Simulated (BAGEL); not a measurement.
# C3H8Si (SMILES CC(C)[SiH]): a chain of runs

Wanted: a single-point energy (HF/6-31G*), then the energy (NEVPT2(2,2)/6-31G*), then a single-point energy (CASPT2(2,2)/6-31G*) of C3H8Si. 

The results are computed with BAGEL 1.2.2.

2 further runs of the same task are left out: 2 set aside as unsound or not needed.

**1. The structure to begin with**

C3H8Si has 12 atoms, charge 0, and is taken as a singlet. SMILES: `CC(C)[SiH]`. The Si4–H12 distance was set to 2.447 Å, away from the relaxed value. At this shape a bond of the SMILES string is far longer than usual.

Bond lengths: C1–C2 1.513 Å, C2–C3 1.532 Å, C2–Si4 1.900 Å, C1–H5 1.093 Å, C1–H6 1.093 Å, C1–H7 1.096 Å, C2–H8 1.091 Å, C3–H9 1.089 Å, C3–H10 1.146 Å, C3–H11 1.090 Å. Some angles: C1–C2–C3 114.4°, C1–C2–Si4 122.7°, C3–C2–Si4 84.0°, C1–C2–H8 111.2°, C3–C2–H8 110.2°, Si4–C2–H8 111.4°, C2–C1–H5 111.1°, C2–C1–H6 110.7°, C2–C1–H7 112.0°, C2–C3–H9 112.0°. A long bond or contact: Si4–H12 2.447 Å.

**2. The energy at HF/6-31G(d) (density fitting with svp-jkfit, spherical functions) (run 1)**

The input, input.json:

```json
{ "bagel" : [

{
  "title" : "molecule",
  "basis" : "6-31gs.json",
  "df_basis" : "svp-jkfit",
  "angstrom" : true,
  "geometry" : [
    { "atom" : "C", "xyz" : [    0.170387,    0.176727,   -1.422446 ] },
    { "atom" : "C", "xyz" : [    0.521087,   -1.166573,   -0.819846 ] },
    { "atom" : "C", "xyz" : [    1.213387,   -1.087773,    0.544454 ] },
    { "atom" : "Si", "xyz" : [   -0.745513,   -2.235973,    0.107954 ] },
    { "atom" : "H", "xyz" : [   -0.416613,    0.057227,   -2.336146 ] },
    { "atom" : "H", "xyz" : [   -0.427113,    0.768627,   -0.724046 ] },
    { "atom" : "H", "xyz" : [    1.063687,    0.756127,   -1.682046 ] },
    { "atom" : "H", "xyz" : [    1.117687,   -1.764673,   -1.510046 ] },
    { "atom" : "H", "xyz" : [    1.173887,   -0.084373,    0.965354 ] },
    { "atom" : "H", "xyz" : [    0.708187,   -1.741173,    1.338954 ] },
    { "atom" : "H", "xyz" : [    2.230987,   -1.477773,    0.548854 ] },
    { "atom" : "H", "xyz" : [   -1.874800,   -0.288600,    1.067000 ] }
  ]
},
{
  "title" : "hf"
},
{
  "title" : "print",
  "file" : "orbitals.molden",
  "orbitals" : true
}

]}
```

The basis set 6-31G* is read from a file made from the Basis Set Exchange's data (not shown).

On the command line:

```sh
$ BAGEL_NUM_THREADS=1 BAGEL input.json > input.out
```

Output:

```text
* using 1 threads per process

  ===============================================================
  ===============================================================

  *** Geometry ***

  { "atom" : "C", "xyz" : [      0.321985,      0.333966,     -2.688033 ] },
  { "atom" : "C", "xyz" : [      0.984712,     -2.204503,     -1.549284 ] },
  { "atom" : "C", "xyz" : [      2.292969,     -2.055593,      1.028869 ] },
  { "atom" : "Si", "xyz" : [     -1.408815,     -4.225377,      0.204003 ] },
  { "atom" : "H", "xyz" : [     -0.787284,      0.108143,     -4.414676 ] },
  { "atom" : "H", "xyz" : [     -0.807127,      1.452495,     -1.368249 ] },
  { "atom" : "H", "xyz" : [      2.010077,      1.428873,     -3.178606 ] },
  { "atom" : "H", "xyz" : [      2.112122,     -3.334749,     -2.853573 ] },
  { "atom" : "H", "xyz" : [      2.218325,     -0.159442,      1.824255 ] },
  { "atom" : "H", "xyz" : [      1.338279,     -3.290340,      2.530256 ] },
  { "atom" : "H", "xyz" : [      4.215954,     -2.792586,      1.037184 ] },
  { "atom" : "H", "xyz" : [     -3.542859,     -0.545375,      2.016338 ] },

  Number of auxiliary basis functions:      497

  Since a DF basis is specified, we compute 2- and 3-index integrals:
    o Being stored without compression. Storage requirement is 0.023 GB

  Number of basis functions:       76
  Number of electrons      :       40

    * METHOD: MOLECULE                             0.27

  *** RHF ***

  === Nuclear Repulsion ===
   157.4570521149

      * DIIS with orbital gradients will be used.

  === RHF iteration (6-31gs.json) ===
      0       -406.87391144          0.01526687           0.05
      1       -406.98529733          0.00698725           0.05
      2       -407.00706085          0.00182080           0.05
      3       -407.00918599          0.00032102           0.05
      4       -407.00928429          0.00012121           0.06
      5       -407.00930710          0.00003829           0.06
      6       -407.00931016          0.00001027           0.06
      7       -407.00931035          0.00000392           0.06
      8       -407.00931038          0.00000124           0.06
      9       -407.00931039          0.00000052           0.05
     10       -407.00931039          0.00000023           0.05
     11       -407.00931039          0.00000008           0.05
     12       -407.00931039          0.00000003           0.05
     13       -407.00931039          0.00000001           0.05
     14       -407.00931039          0.00000000           0.05
    * SCF iteration converged.

    * Permanent dipole moment:
           (   -1.204837,     0.348134,     0.582388) a.u.

    * METHOD: HF                                   0.97

    * METHOD: PRINT                                0.02

  ===============================================================
```

It took 1.4 s on 1 thread of Arm Neoverse V1, shared host; peak memory 0.15 GiB.

**3. A single-point energy at NEVPT2(2,2)/6-31G(d) (density fitting with svp-jkfit, spherical functions) (run 2)**

The input, calc.json:

```json
{ "bagel": [

{
  "title": "molecule",
  "basis": "6-31gs.json",
  "df_basis": "svp-jkfit",
  "angstrom": true,
  "geometry": [
    { "atom": "C", "xyz": [       0.170387,       0.176727,      -1.422446 ] },
    { "atom": "C", "xyz": [       0.521087,      -1.166573,      -0.819846 ] },
    { "atom": "C", "xyz": [       1.213387,      -1.087773,       0.544454 ] },
    { "atom": "Si", "xyz": [      -0.745513,      -2.235973,       0.107954 ] },
    { "atom": "H", "xyz": [      -0.416613,       0.057227,      -2.336146 ] },
    { "atom": "H", "xyz": [      -0.427113,       0.768627,      -0.724046 ] },
    { "atom": "H", "xyz": [       1.063687,       0.756127,      -1.682046 ] },
    { "atom": "H", "xyz": [       1.117687,      -1.764673,      -1.510046 ] },
    { "atom": "H", "xyz": [       1.173887,      -0.084373,       0.965354 ] },
    { "atom": "H", "xyz": [       0.708187,      -1.741173,       1.338954 ] },
    { "atom": "H", "xyz": [       2.230987,      -1.477773,       0.548854 ] },
    { "atom": "H", "xyz": [      -1.874800,      -0.288600,       1.067000 ] }
  ]
},

{
  "title": "hf"
},

{
  "title": "nevpt2",
  "nstate": 1,
  "nact": 2,
  "nclosed": 19,
  "active": [20, 22],
  "maxiter": 200,
  "natocc": true,
  "ncore": 8
},

{
  "title": "print",
  "file": "orbitals.molden",
  "orbitals": true
}

]}
```

The basis set 6-31G* is read from a file made from the Basis Set Exchange's data (not shown).

On the command line:

```sh
$ BAGEL_NUM_THREADS=1 BAGEL calc.json > calc.out
```

Output:

```text
* using 1 threads per process

  ===============================================================
  ===============================================================

  *** Geometry ***

  { "atom" : "C", "xyz" : [      0.321985,      0.333966,     -2.688033 ] },
  { "atom" : "C", "xyz" : [      0.984712,     -2.204503,     -1.549284 ] },
  { "atom" : "C", "xyz" : [      2.292969,     -2.055593,      1.028869 ] },
  { "atom" : "Si", "xyz" : [     -1.408815,     -4.225377,      0.204003 ] },
  { "atom" : "H", "xyz" : [     -0.787284,      0.108143,     -4.414676 ] },
  { "atom" : "H", "xyz" : [     -0.807127,      1.452495,     -1.368249 ] },
  { "atom" : "H", "xyz" : [      2.010077,      1.428873,     -3.178606 ] },
  { "atom" : "H", "xyz" : [      2.112122,     -3.334749,     -2.853573 ] },
  { "atom" : "H", "xyz" : [      2.218325,     -0.159442,      1.824255 ] },
  { "atom" : "H", "xyz" : [      1.338279,     -3.290340,      2.530256 ] },
  { "atom" : "H", "xyz" : [      4.215954,     -2.792586,      1.037184 ] },
  { "atom" : "H", "xyz" : [     -3.542859,     -0.545375,      2.016338 ] },

  Number of auxiliary basis functions:      497

  Since a DF basis is specified, we compute 2- and 3-index integrals:
    o Being stored without compression. Storage requirement is 0.023 GB

  Number of basis functions:       76
  Number of electrons      :       40

    * METHOD: MOLECULE                             0.27

  *** RHF ***

  === Nuclear Repulsion ===
   157.4570521149

      * DIIS with orbital gradients will be used.

  === RHF iteration (6-31gs.json) ===
      0       -406.87391144          0.01526687           0.05
      1       -406.98529733          0.00698725           0.05
      2       -407.00706085          0.00182080           0.05
      3       -407.00918599          0.00032102           0.05
      4       -407.00928429          0.00012121           0.05
      5       -407.00930710          0.00003829           0.05
      6       -407.00931016          0.00001027           0.05
      7       -407.00931035          0.00000392           0.05
      8       -407.00931038          0.00000124           0.05
      9       -407.00931039          0.00000052           0.05
     10       -407.00931039          0.00000023           0.05
     11       -407.00931039          0.00000008           0.06
     12       -407.00931039          0.00000003           0.05
     13       -407.00931039          0.00000001           0.06
     14       -407.00931039          0.00000000           0.05
    * SCF iteration converged.

    * Permanent dipole moment:
           (   -1.204837,     0.348134,     0.582388) a.u.

    * METHOD: HF                                   0.96

    * freezing 8 orbitals
  ---------------------------
      CASSCF calculation
  ---------------------------

    ==== Active orbitals : =====
         Orbital 20
         Orbital 22
    ============================

    * nstate   :      1
    * nclosed  :     19
    * nact     :      2
    * nvirt    :     55
  === CASSCF iteration (6-31gs.json) ===

    * Using the second-order algorithm

      0  0      -407.02296553     2.42e-03      0.02

      1  0      -407.03343864     3.57e-03      0.28

      2  0      -407.04371538     9.93e-04      0.31

      3  0      -407.04480027     5.39e-04      0.30

      4  0      -407.04494312     2.15e-04      0.31

      5  0      -407.04496066     7.79e-05      0.31

      6  0      -407.04496278     2.73e-05      0.31

      7  0      -407.04496304     9.49e-06      0.31

      8  0      -407.04496307     3.28e-06      0.31

      9  0      -407.04496307     1.13e-06      0.31

     10  0      -407.04496307     3.92e-07      0.31

     11  0      -407.04496307     1.35e-07      0.30

     12  0      -407.04496307     4.68e-08      0.27

     13  0      -407.04496307     1.61e-08      0.26

     14  0      -407.04496307     5.57e-09      0.25

    * Second-order optimization converged. *

     guess   0:   closed 1.                   open ..

  === FCI iteration ===

      0  0      -407.00538025     6.79e-02      0.00
      1  0      -407.04343227     1.16e-02      0.00
      2  0 *    -407.04496307     3.51e-16      0.00

     * ci vector, state   0, <S^2> = 0.0000
       2.     0.9595204140
       .2    -0.2816390867

  === DF-NEVPT2 calculation ===

    * 3-index integral transformation done
    * assembly done

      NEVPT2 correlation energy:   -0.4586434383      0.14

          (+0)     -0.4302088528
          (+0)'    -0.0068758912
          (+1)     -0.0060914922
          (+1)'    -0.0000000000
          (+2)     -0.0005948241
          (-1)     -0.0140345471
          (-1)'     0.0000000000
          (-2)     -0.0008378310

      NEVPT2 total energy:       -407.5036065091

    * METHOD: NEVPT2                               4.56

    * METHOD: PRINT                                0.02

  ===============================================================
```

It took 6 s on 1 thread of Arm Neoverse V1, shared host; peak memory 0.15 GiB.

**4. A single-point energy at CASPT2(2,2)/6-31G(d) (density fitting with svp-jkfit, spherical functions) (run 3)**

The input, input.json:

```json
{ "bagel": [

{
  "title": "molecule",
  "basis": "6-31gs.json",
  "df_basis": "svp-jkfit",
  "angstrom": true,
  "geometry": [
    { "atom": "C", "xyz": [    0.170387,    0.176727,   -1.422446 ] },
    { "atom": "C", "xyz": [    0.521087,   -1.166573,   -0.819846 ] },
    { "atom": "C", "xyz": [    1.213387,   -1.087773,    0.544454 ] },
    { "atom": "Si", "xyz": [   -0.745513,   -2.235973,    0.107954 ] },
    { "atom": "H", "xyz": [   -0.416613,    0.057227,   -2.336146 ] },
    { "atom": "H", "xyz": [   -0.427113,    0.768627,   -0.724046 ] },
    { "atom": "H", "xyz": [    1.063687,    0.756127,   -1.682046 ] },
    { "atom": "H", "xyz": [    1.117687,   -1.764673,   -1.510046 ] },
    { "atom": "H", "xyz": [    1.173887,   -0.084373,    0.965354 ] },
    { "atom": "H", "xyz": [    0.708187,   -1.741173,    1.338954 ] },
    { "atom": "H", "xyz": [    2.230987,   -1.477773,    0.548854 ] },
    { "atom": "H", "xyz": [   -1.874800,   -0.288600,    1.067000 ] }
  ]
},
{ "title": "hf", "charge": 0 },
{ "title": "casscf", "nstate": 1, "nact": 2, "nclosed": 19, "charge": 0, "active": [20, 22], "maxiter": 200, "natocc": true },
{ "title": "print", "file": "orbitals.molden", "orbitals": true },
{ "title": "smith", "method": "caspt2", "ms": true, "xms": true, "sssr": true, "shift": 0.2, "shift_imag": true, "ncore": 8 }

]}
```

The basis set 6-31G* is read from a file made from the Basis Set Exchange's data (not shown).

On the command line:

```sh
$ BAGEL_NUM_THREADS=1 BAGEL input.json > input.out
```

Output:

```text
* using 1 threads per process

  ===============================================================
  ===============================================================

  *** Geometry ***

  { "atom" : "C", "xyz" : [      0.321985,      0.333966,     -2.688033 ] },
  { "atom" : "C", "xyz" : [      0.984712,     -2.204503,     -1.549284 ] },
  { "atom" : "C", "xyz" : [      2.292969,     -2.055593,      1.028869 ] },
  { "atom" : "Si", "xyz" : [     -1.408815,     -4.225377,      0.204003 ] },
  { "atom" : "H", "xyz" : [     -0.787284,      0.108143,     -4.414676 ] },
  { "atom" : "H", "xyz" : [     -0.807127,      1.452495,     -1.368249 ] },
  { "atom" : "H", "xyz" : [      2.010077,      1.428873,     -3.178606 ] },
  { "atom" : "H", "xyz" : [      2.112122,     -3.334749,     -2.853573 ] },
  { "atom" : "H", "xyz" : [      2.218325,     -0.159442,      1.824255 ] },
  { "atom" : "H", "xyz" : [      1.338279,     -3.290340,      2.530256 ] },
  { "atom" : "H", "xyz" : [      4.215954,     -2.792586,      1.037184 ] },
  { "atom" : "H", "xyz" : [     -3.542859,     -0.545375,      2.016338 ] },

  Number of auxiliary basis functions:      497

  Since a DF basis is specified, we compute 2- and 3-index integrals:
    o Being stored without compression. Storage requirement is 0.023 GB

  Number of basis functions:       76
  Number of electrons      :       40

    * METHOD: MOLECULE                             0.27

  *** RHF ***

  === Nuclear Repulsion ===
   157.4570521149

      * DIIS with orbital gradients will be used.

  === RHF iteration (6-31gs.json) ===
      0       -406.87391144          0.01526687           0.06
      1       -406.98529733          0.00698725           0.05
      2       -407.00706085          0.00182080           0.06
      3       -407.00918599          0.00032102           0.05
      4       -407.00928429          0.00012121           0.06
      5       -407.00930710          0.00003829           0.05
      6       -407.00931016          0.00001027           0.06
      7       -407.00931035          0.00000392           0.06
      8       -407.00931038          0.00000124           0.05
      9       -407.00931039          0.00000052           0.05
     10       -407.00931039          0.00000023           0.05
     11       -407.00931039          0.00000008           0.06
     12       -407.00931039          0.00000003           0.05
     13       -407.00931039          0.00000001           0.06
     14       -407.00931039          0.00000000           0.06
    * SCF iteration converged.

    * Permanent dipole moment:
           (   -1.204837,     0.348134,     0.582388) a.u.

    * METHOD: HF                                   0.99

  ---------------------------
      CASSCF calculation
  ---------------------------

    ==== Active orbitals : =====
         Orbital 20
         Orbital 22
    ============================

    * nstate   :      1
    * nclosed  :     19
    * nact     :      2
    * nvirt    :     55
  === CASSCF iteration (6-31gs.json) ===

    * Using the second-order algorithm

      0  0      -407.02296553     2.42e-03      0.02

      1  0      -407.03343864     3.57e-03      0.28

      2  0      -407.04371538     9.93e-04      0.31

      3  0      -407.04480027     5.39e-04      0.30

      4  0      -407.04494312     2.15e-04      0.31

      5  0      -407.04496066     7.79e-05      0.31

      6  0      -407.04496278     2.73e-05      0.31

      7  0      -407.04496304     9.49e-06      0.30

      8  0      -407.04496307     3.28e-06      0.30

      9  0      -407.04496307     1.13e-06      0.30

     10  0      -407.04496307     3.92e-07      0.30

     11  0      -407.04496307     1.35e-07      0.29

     12  0      -407.04496307     4.68e-08      0.28

     13  0      -407.04496307     1.61e-08      0.27

     14  0      -407.04496307     5.57e-09      0.24

    * Second-order optimization converged. *

     guess   0:   closed 1.                   open ..

  === FCI iteration ===

      0  0      -407.00538025     6.79e-02      0.00
      1  0      -407.04343227     1.16e-02      0.00
      2  0 *    -407.04496307     3.51e-16      0.00

     * ci vector, state   0, <S^2> = 0.0000
       2.     0.9595204140
       .2    -0.2816390867

    * METHOD: CASSCF                               4.27

    * METHOD: PRINT                                0.02

  === SMITH program ===

    * freezing 8 orbitals

    * Approximate memory requirement for SMITH calulation per MPI process:
      o Storage requirement for T-amplitude, lambda, and residual is 0.01 GB
      o Storage requirement for MO integrals is 0.00 GB
    * Calculating and saving rdm4f

    * Zeroth order energy : state  0       -0.5139004207

    * CASPT2 iteration is performed using orthogonal basis

      -------------------------------------------  CASPT2 iteration  ---------------------------------------------------
       #      aibj      arbs      arbi      airj      risj      airs      arst      rist         Etot      error   time
      ------------------------------------------------------------------------------------------------------------------

       0  -0.42786  -0.00106  -0.01445  -0.00653  -0.00089  -0.00620  -0.00000   0.00000   -0.4569944  0.0008454   0.08
       1  -0.42792  -0.00108  -0.01448  -0.00660  -0.00095  -0.00636  -0.00000  -0.00000   -0.4573875  0.0001832   0.07
       2  -0.42792  -0.00108  -0.01447  -0.00661  -0.00095  -0.00637  -0.00000  -0.00000   -0.4574066  0.0000343   0.07
       3  -0.42792  -0.00108  -0.01448  -0.00661  -0.00095  -0.00638  -0.00000  -0.00000   -0.4574073  0.0000062   0.07
       4  -0.42792  -0.00108  -0.01448  -0.00661  -0.00095  -0.00638   0.00000  -0.00000   -0.4574074  0.0000009   0.07

      ------------------------------------------------------------------------------------------------------------------

    * CASPT2 energy : state  0     -407.5054631772
        w/o shift correction       -407.5023704360
        reference weight              0.8526781457

    * METHOD: SMITH                                0.55

  ===============================================================
```

It took 6.3 s on 1 thread of Arm Neoverse V1, shared host; peak memory 0.15 GiB.

**5. Outcome**

```
                               quantity          value
         run 1, HF/6-31G*: total energy  -407.00931 Eh
        run 1, HF/6-31G*: dipole moment         3.51 D
          run 1, HF/6-31G*: HOMO energy       -7.99 eV
          run 1, HF/6-31G*: LUMO energy        1.45 eV
        run 1, HF/6-31G*: HOMO–LUMO gap        9.44 eV
run 2, NEVPT2(2,2)/6-31G*: total energy  -407.50361 Eh
run 3, CASPT2(2,2)/6-31G*: total energy  -407.50546 Eh
```

**Reading.** One bond (run 1, HF/6-31G*) is far stretched, which a spin-restricted single reference describes badly; a broken-symmetry solution may lie lower.
